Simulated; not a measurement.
Debugging a single point in a Gaussian basis of C₂H₉FSi₂, SMILES C[SiH2]C(F)[SiH3] (unnamed code's Python interface).

`energy_c2h9fsi2.py`
```python
'''Single point of C2H9FSi2 in a Gaussian basis.'''

from pathlib import Path

import dft as az
import numpy as np

GEOMETRY = '''
C    -1.52330    1.70220   -0.28680
Si   -0.10010    0.80730    0.32380
C     0.01720   -0.83610   -0.50510
F    -1.02480   -1.53420   -0.28510
Si    1.47380   -1.72430    0.25450
H    -1.64230    2.74480    0.17770
H    -2.47170    1.20660   -0.08530
H    -1.47140    1.92010   -1.38650
H    -0.20550    0.70810    1.84540
H     1.11610    1.63190    0.07290
H     0.16290   -0.73630   -1.55210
H     1.33320   -1.90960    1.75480
H     2.69940   -0.96160    0.02550
H     1.62350   -3.04810   -0.32490
'''

mol = az.Crystal.molecule()
for line in GEOMETRY.strip().splitlines():
    symbol, *xyz = line.split()
    mol = mol.atom(symbol, [float(v) for v in xyz])

base = mol.calculation()
base = base.basis(gaussian='def2-SVP')
base = base.functional('revpbe0')
base = base.forces()
base = base.orbitals()
res = base.run(threads=1, pin='off', runs_dir='c2h9fsi2_runs')
summary = res.report

print(f'E = {summary["free_energy_ev"]:.6f} eV = {summary["free_energy_ev"] / 27.211386246:.7f} Ha')
print('converged:', summary.converged, ' doubts:', summary['published_state_doubts'] or 'none')

state = summary['mean_field']['state']
print(f'mean field: {state["energy"]["hartree"]:.7f} Ha, <S^2> = {abs(state["spin_squared"]):.4f}, stability: {state.get("stability", {}).get("kind")}')

symbols = [site.symbol for site in mol.cartesian_sites]
print('forces (eV/A)')
for symbol, f in zip(symbols, summary['forces_ev_ang']):
    print(f'  {symbol:2s} {f[0]:9.4f} {f[1]:9.4f} {f[2]:9.4f}')

charges = summary['charge_distribution']
dipole = np.array(charges['dipole_moment_e_ang']) * 4.803205
print('dipole (D): {:.3f} {:.3f} {:.3f}, length {:.3f}'.format(*dipole, np.linalg.norm(dipole)))
print('atom  Mulliken   Lowdin')
for symbol, m, l in zip(symbols, charges['mulliken_charges_e'], charges['lowdin_charges_e']):
    print(f'{symbol:4s} {m:9.3f} {l:8.3f}')

lines = Path(summary['orbitals_path']).read_text().splitlines()
field_of = lambda key: [line.split('=')[1].strip() for line in lines if line.startswith(key)]
orbitals = [(27.211386 * float(e), s, float(n)) for e, s, n in zip(field_of('Ene='), field_of('Spin='), field_of('Occup='))]
homo = max(e for e, _, n in orbitals if n > 0.5)
lumo = min(e for e, _, n in orbitals if n < 0.5)
for e, spin, n in sorted(orbitals):
    if homo - 15 < e < lumo + 5:
        print(f'{spin:6s} {e:10.3f} eV  occupation {n:.0f}')
```

```console
$ python energy_c2h9fsi2.py
E = -20678.011283 eV = -759.9028986 Ha
Traceback (most recent call last):
  File "energy_c2h9fsi2.py", line 39, in <module>
    print('converged:', summary.converged, ' doubts:', summary['published_state_doubts'] or 'none')
                        ^^^^^^^^^^^^^^^^^
AttributeError: 'dict' object has no attribute 'converged'
```

Find the fault and give the corrected script.

The fault: the report is a dict and is read by key. The correction:

```diff
--- before
+++ after
@@ -38,3 +38,3 @@
 print(f'E = {summary["free_energy_ev"]:.6f} eV = {summary["free_energy_ev"] / 27.211386246:.7f} Ha')
-print('converged:', summary.converged, ' doubts:', summary['published_state_doubts'] or 'none')
+print('converged:', summary['converged'], ' doubts:', summary['published_state_doubts'] or 'none')
```

After the fix:

```console
$ python energy_c2h9fsi2.py
E = -20678.011283 eV = -759.9028986 Ha
converged: True  doubts: none
mean field: -759.9028986 Ha, <S^2> = 0.0000, stability: minimum
forces (eV/A)
  C    -1.7464    2.9473   -0.8856
  Si    1.0344    1.0667    1.5242
  C     4.3295    1.9898    0.4406
  F    -5.6098   -3.4522    1.0329
  Si    0.6990   -0.3846    0.9274
  H     0.3043   -1.2097   -0.3317
  H    -0.3460   -0.3559   -0.0179
  H     0.0026   -0.3476    0.5508
  H     0.0372   -0.2756   -0.5145
  H     0.2550   -0.1027   -0.1273
  H     0.5445    0.4394   -1.6916
  H    -0.1530    0.1305   -0.4060
  H     0.5801    0.3553   -0.1410
  H     0.0685   -0.8008   -0.3603
dipole (D): -0.261 0.806 -1.007, length 1.316
atom  Mulliken   Lowdin
C       -0.332   -0.128
Si       0.416    0.248
C       -0.169   -0.248
F       -0.205    0.132
Si       0.341    0.282
H        0.080    0.038
H        0.077    0.017
H        0.073    0.028
H       -0.070   -0.070
H       -0.074   -0.073
H        0.057   -0.009
H       -0.058   -0.067
H       -0.069   -0.072
H       -0.067   -0.078
Alpha     -19.966 eV  occupation 2
Alpha     -19.222 eV  occupation 2
Alpha     -15.599 eV  occupation 2
Alpha     -15.144 eV  occupation 2
Alpha     -14.934 eV  occupation 2
Alpha     -13.186 eV  occupation 2
Alpha     -12.678 eV  occupation 2
Alpha     -11.622 eV  occupation 2
Alpha     -11.020 eV  occupation 2
Alpha     -10.190 eV  occupation 2
Alpha      -9.790 eV  occupation 2
Alpha      -9.384 eV  occupation 2
Alpha      -9.118 eV  occupation 2
Alpha      -8.923 eV  occupation 2
Alpha      -7.692 eV  occupation 2
Alpha       0.856 eV  occupation 0
Alpha       1.077 eV  occupation 0
Alpha       1.546 eV  occupation 0
Alpha       2.089 eV  occupation 0
Alpha       2.279 eV  occupation 0
Alpha       2.825 eV  occupation 0
Alpha       2.991 eV  occupation 0
Alpha       3.244 eV  occupation 0
Alpha       3.524 eV  occupation 0
Alpha       3.731 eV  occupation 0
Alpha       3.744 eV  occupation 0
Alpha       5.268 eV  occupation 0
Alpha       5.545 eV  occupation 0
```

Notes:
- Total energies depend on the basis set; only differences at equal settings carry meaning.
- The geometry is a force-field or estimated start, not a minimum of this method, and the basis set is short of its limit.
- The Löwdin charges here are taken after orthogonalising the functions within each atom; they differ from plain Löwdin charges, and their signs can be unphysical.
- Alpha marks a spatial orbital of a restricted run, filled by both spins.
- Levels such as HOMO and LUMO are orbital energies: with these approximate functionals they aren't the ionisation energy and electron affinity, and their gap isn't the fundamental gap.
- The whole script took 7.3 s on 1 thread of Arm Neoverse V1, with other jobs on the host, peak memory 0.34 GiB.
